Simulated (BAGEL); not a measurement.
**CH6AlNO (SMILES [CH3][Al]([NH2])[OH]), step by step**

Wanted: the energy (HF/def2-SV(P)), then a single-point energy (NEVPT2(2,2)/def2-SV(P)), then a single-point energy (CASPT2(2,2)/def2-SV(P)) of CH6AlNO. 

The calculation is run with BAGEL 1.2.2.

2 further runs of the same task are left out: 2 set aside as unsound or not needed.

**1. The system as given**

CH6AlNO has 10 atoms, charge 0, and is taken as a singlet. SMILES: `[CH3][Al]([NH2])[OH]`. The coordinates come from a PBE0-D4/def2-TZVP relaxation. This is one conformer, not always the lowest.

Bond lengths: C1–Al2 1.941 Å, Al2–N3 1.771 Å, Al2–O4 1.701 Å, C1–H5 1.094 Å, C1–H6 1.094 Å, C1–H7 1.093 Å, N3–H8 1.007 Å, N3–H9 1.007 Å, O4–H10 0.955 Å. Some angles: C1–Al2–N3 121.8°, C1–Al2–O4 118.1°, N3–Al2–O4 120.1°, Al2–C1–H5 111.0°, Al2–C1–H6 110.9°, Al2–C1–H7 112.4°, Al2–N3–H8 123.8°, Al2–N3–H9 126.3°, Al2–O4–H10 124.7°, H5–C1–H6 106.7°.

**2. A single-point energy at HF/def2-SV(P) (density fitting with svp-jkfit) (run 1)**

Contents of calc.json:

```json
{ "bagel" : [

{
  "title" : "molecule",
  "basis" : "def2-sv_p_.json",
  "df_basis" : "svp-jkfit",
  "angstrom" : true,
  "geometry" : [
    { "atom" : "C", "xyz" : [      -1.256314,       1.059411,      -0.079900 ] },
    { "atom" : "Al", "xyz" : [       0.360086,      -0.011789,      -0.153900 ] },
    { "atom" : "N", "xyz" : [       0.497486,      -1.553389,       0.706800 ] },
    { "atom" : "O", "xyz" : [       1.665786,       0.571511,      -1.074400 ] },
    { "atom" : "H", "xyz" : [      -1.627814,       1.276911,      -1.085300 ] },
    { "atom" : "H", "xyz" : [      -1.064714,       2.023611,       0.399900 ] },
    { "atom" : "H", "xyz" : [      -2.058014,       0.565611,       0.474700 ] },
    { "atom" : "H", "xyz" : [      -0.239814,      -1.950789,       1.265800 ] },
    { "atom" : "H", "xyz" : [       1.301300,      -2.159000,       0.719500 ] },
    { "atom" : "H", "xyz" : [       2.504886,       0.126711,      -1.170100 ] }
  ]
},

{ "title" : "hf" },

{ "title" : "print", "file" : "orbitals.molden", "orbitals" : true }

]}
```

The basis set def2-SV(P) is read from a file made from the Basis Set Exchange's data (not shown).

On the command line:

```console
BAGEL_NUM_THREADS=1 BAGEL calc.json > calc.out
```

What it wrote:

```text
* using 1 threads per process

  ===============================================================
  ===============================================================

  *** Geometry ***

  { "atom" : "C", "xyz" : [     -2.374089,      2.001997,     -0.150989 ] },
  { "atom" : "Al", "xyz" : [      0.680464,     -0.022278,     -0.290829 ] },
  { "atom" : "N", "xyz" : [      0.940112,     -2.935480,      1.335658 ] },
[... 6 lines of this table left out ...]
  { "atom" : "H", "xyz" : [      4.733549,      0.239449,     -2.211169 ] },

  Number of auxiliary basis functions:      465

  Since a DF basis is specified, we compute 2- and 3-index integrals:
    o Being stored without compression. Storage requirement is 0.019 GB

  Number of basis functions:       72
  Number of electrons      :       40

    * METHOD: MOLECULE                             0.18

  *** RHF ***

  === Nuclear Repulsion ===
   157.8059873828

      * DIIS with orbital gradients will be used.

  === RHF iteration (def2-sv_p_.json) ===
      0       -412.12158948          0.02726367           0.05
      1       -412.34882141          0.01646499           0.04
      2       -412.45417738          0.00168533           0.04
[... 10 lines of this table left out ...]
     13       -412.45582428          0.00000001           0.04
    * SCF iteration converged.

    * Permanent dipole moment:
           (   -0.223515,     0.773238,    -0.368811) a.u.

    * METHOD: HF                                   0.76

    * METHOD: PRINT                                0.02

  ===============================================================
```

It took 1.2 s on 1 thread of AMD EPYC 7R13 (Zen 3), shared host; peak memory 0.15 GiB.

**3. The energy at NEVPT2(2,2)/def2-SV(P) (density fitting with svp-jkfit) (run 2)**

Contents of nevpt2.json:

```json
{ "bagel": [

{
  "title": "molecule",
  "basis": "def2-sv_p_.json",
  "df_basis": "svp-jkfit",
  "angstrom": "true",
  "geometry": [
    { "atom": "C", "xyz": [   -1.256314,    1.059411,   -0.079900 ] },
    { "atom": "Al", "xyz": [    0.360086,   -0.011789,   -0.153900 ] },
    { "atom": "N", "xyz": [    0.497486,   -1.553389,    0.706800 ] },
    { "atom": "O", "xyz": [    1.665786,    0.571511,   -1.074400 ] },
    { "atom": "H", "xyz": [   -1.627814,    1.276911,   -1.085300 ] },
    { "atom": "H", "xyz": [   -1.064714,    2.023611,    0.399900 ] },
    { "atom": "H", "xyz": [   -2.058014,    0.565611,    0.474700 ] },
    { "atom": "H", "xyz": [   -0.239814,   -1.950789,    1.265800 ] },
    { "atom": "H", "xyz": [    1.301300,   -2.159000,    0.719500 ] },
    { "atom": "H", "xyz": [    2.504886,    0.126711,   -1.170100 ] }
  ]
},
{ "title": "hf" },
{ "title": "nevpt2", "nstate": 1, "nact": 2, "nclosed": 19, "active": [13, 26], "maxiter": 200, "natocc": "true", "ncore": 8 },
{ "title": "print", "file": "orbitals.molden", "orbitals": "true" }

]}
```

The basis set def2-SV(P) is read from a file made from the Basis Set Exchange's data (not shown).

On the command line:

```console
BAGEL_NUM_THREADS=1 BAGEL nevpt2.json > nevpt2.out
```

What it wrote:

```text
* using 1 threads per process

  ===============================================================
  ===============================================================

  *** Geometry ***

  { "atom" : "C", "xyz" : [     -2.374089,      2.001997,     -0.150989 ] },
  { "atom" : "Al", "xyz" : [      0.680464,     -0.022278,     -0.290829 ] },
  { "atom" : "N", "xyz" : [      0.940112,     -2.935480,      1.335658 ] },
[... 6 lines of this table left out ...]
  { "atom" : "H", "xyz" : [      4.733549,      0.239449,     -2.211169 ] },

[... 23 lines left out ...]
    * SCF iteration converged.
[... 1 line left out ...]
    * Permanent dipole moment:
[... 28 lines left out ...]
    * Second-order optimization converged. *
[... 9 lines left out ...]
     * ci vector, state   0, <S^2> = 0.0000
       2.     0.9955274442
       .2    -0.0944727888

  === DF-NEVPT2 calculation ===

    * 3-index integral transformation done
    * assembly done

      NEVPT2 correlation energy:   -0.5099999071      0.11

          (+0)     -0.4508271261
          (+0)'    -0.0248251757
          (+1)     -0.0038221460
          (+1)'    -0.0000000000
          (+2)     -0.0002612605
          (-1)     -0.0252557517
          (-1)'     0.0000000000
          (-2)     -0.0050084471

      NEVPT2 total energy:       -412.9837811068

    * METHOD: NEVPT2                               3.20

    * METHOD: PRINT                                0.02

  ===============================================================
```

It took 4.5 s on 1 thread of AMD EPYC 7R13 (Zen 3), shared host; peak memory 0.15 GiB.

**4. The energy at CASPT2(2,2)/def2-SV(P) (density fitting with svp-jkfit) (run 3)**

Contents of input.json:

```json
{ "bagel" : [

{
  "title" : "molecule",
  "basis" : "def2-sv_p_.json",
  "df_basis" : "svp-jkfit",
  "angstrom" : "true",
  "geometry" : [
    { "atom" : "C", "xyz" : [   -1.256314,    1.059411,   -0.079900 ] },
    { "atom" : "Al", "xyz" : [    0.360086,   -0.011789,   -0.153900 ] },
    { "atom" : "N", "xyz" : [    0.497486,   -1.553389,    0.706800 ] },
    { "atom" : "O", "xyz" : [    1.665786,    0.571511,   -1.074400 ] },
    { "atom" : "H", "xyz" : [   -1.627814,    1.276911,   -1.085300 ] },
    { "atom" : "H", "xyz" : [   -1.064714,    2.023611,    0.399900 ] },
    { "atom" : "H", "xyz" : [   -2.058014,    0.565611,    0.474700 ] },
    { "atom" : "H", "xyz" : [   -0.239814,   -1.950789,    1.265800 ] },
    { "atom" : "H", "xyz" : [    1.301300,   -2.159000,    0.719500 ] },
    { "atom" : "H", "xyz" : [    2.504886,    0.126711,   -1.170100 ] }
  ]
},
{
  "title" : "hf"
},
{
  "title" : "casscf",
  "nstate" : 1,
  "nact" : 2,
  "nclosed" : 19,
  "active" : [13, 26],
  "maxiter" : 200,
  "natocc" : "true"
},
{
  "title" : "print",
  "file" : "orbitals.molden",
  "orbitals" : "true"
},
{
  "title" : "smith",
  "method" : "caspt2",
  "ms" : "true",
  "xms" : "true",
  "sssr" : "true",
  "shift" : 0.2,
  "shift_imag" : "true",
  "ncore" : 8
}

]}
```

The basis set def2-SV(P) is read from a file made from the Basis Set Exchange's data (not shown).

On the command line:

```console
BAGEL_NUM_THREADS=1 BAGEL input.json > input.out
```

What it wrote:

```text
* using 1 threads per process

  ===============================================================
  ===============================================================

  *** Geometry ***

  { "atom" : "C", "xyz" : [     -2.374089,      2.001997,     -0.150989 ] },
  { "atom" : "Al", "xyz" : [      0.680464,     -0.022278,     -0.290829 ] },
  { "atom" : "N", "xyz" : [      0.940112,     -2.935480,      1.335658 ] },
[... 6 lines of this table left out ...]
  { "atom" : "H", "xyz" : [      4.733549,      0.239449,     -2.211169 ] },

[... 25 lines left out ...]
    * Permanent dipole moment:
[... 37 lines left out ...]
     * ci vector, state   0, <S^2> = 0.0000
[... 21 lines left out ...]
       #      aibj      arbs      arbi      airj      risj      airs      arst      rist         Etot      error   time
[... 9 lines left out ...]
      ------------------------------------------------------------------------------------------------------------------

    * CASPT2 energy : state  0     -412.9851918619
        w/o shift correction       -412.9828901328
        reference weight              0.8633012011

    * METHOD: SMITH                                0.49

  ===============================================================
```

Run time: 4.8 s. Hardware: 1 thread of AMD EPYC 7R13 (Zen 3), shared host; peak memory 0.15 GiB.

**5. Results**

| quantity | value |
| --- | --- |
| run 1, HF/def2-SV(P): total energy | -412.45582 Eh |
| run 1, HF/def2-SV(P): dipole moment | 2.25 D |
| run 1, HF/def2-SV(P): HOMO energy | -10.74 eV |
| run 1, HF/def2-SV(P): LUMO energy | 3.16 eV |
| run 1, HF/def2-SV(P): HOMO–LUMO gap | 13.91 eV |
| run 2, NEVPT2(2,2)/def2-SV(P): total energy | -412.98378 Eh |
| run 3, CASPT2(2,2)/def2-SV(P): total energy | -412.98519 Eh |
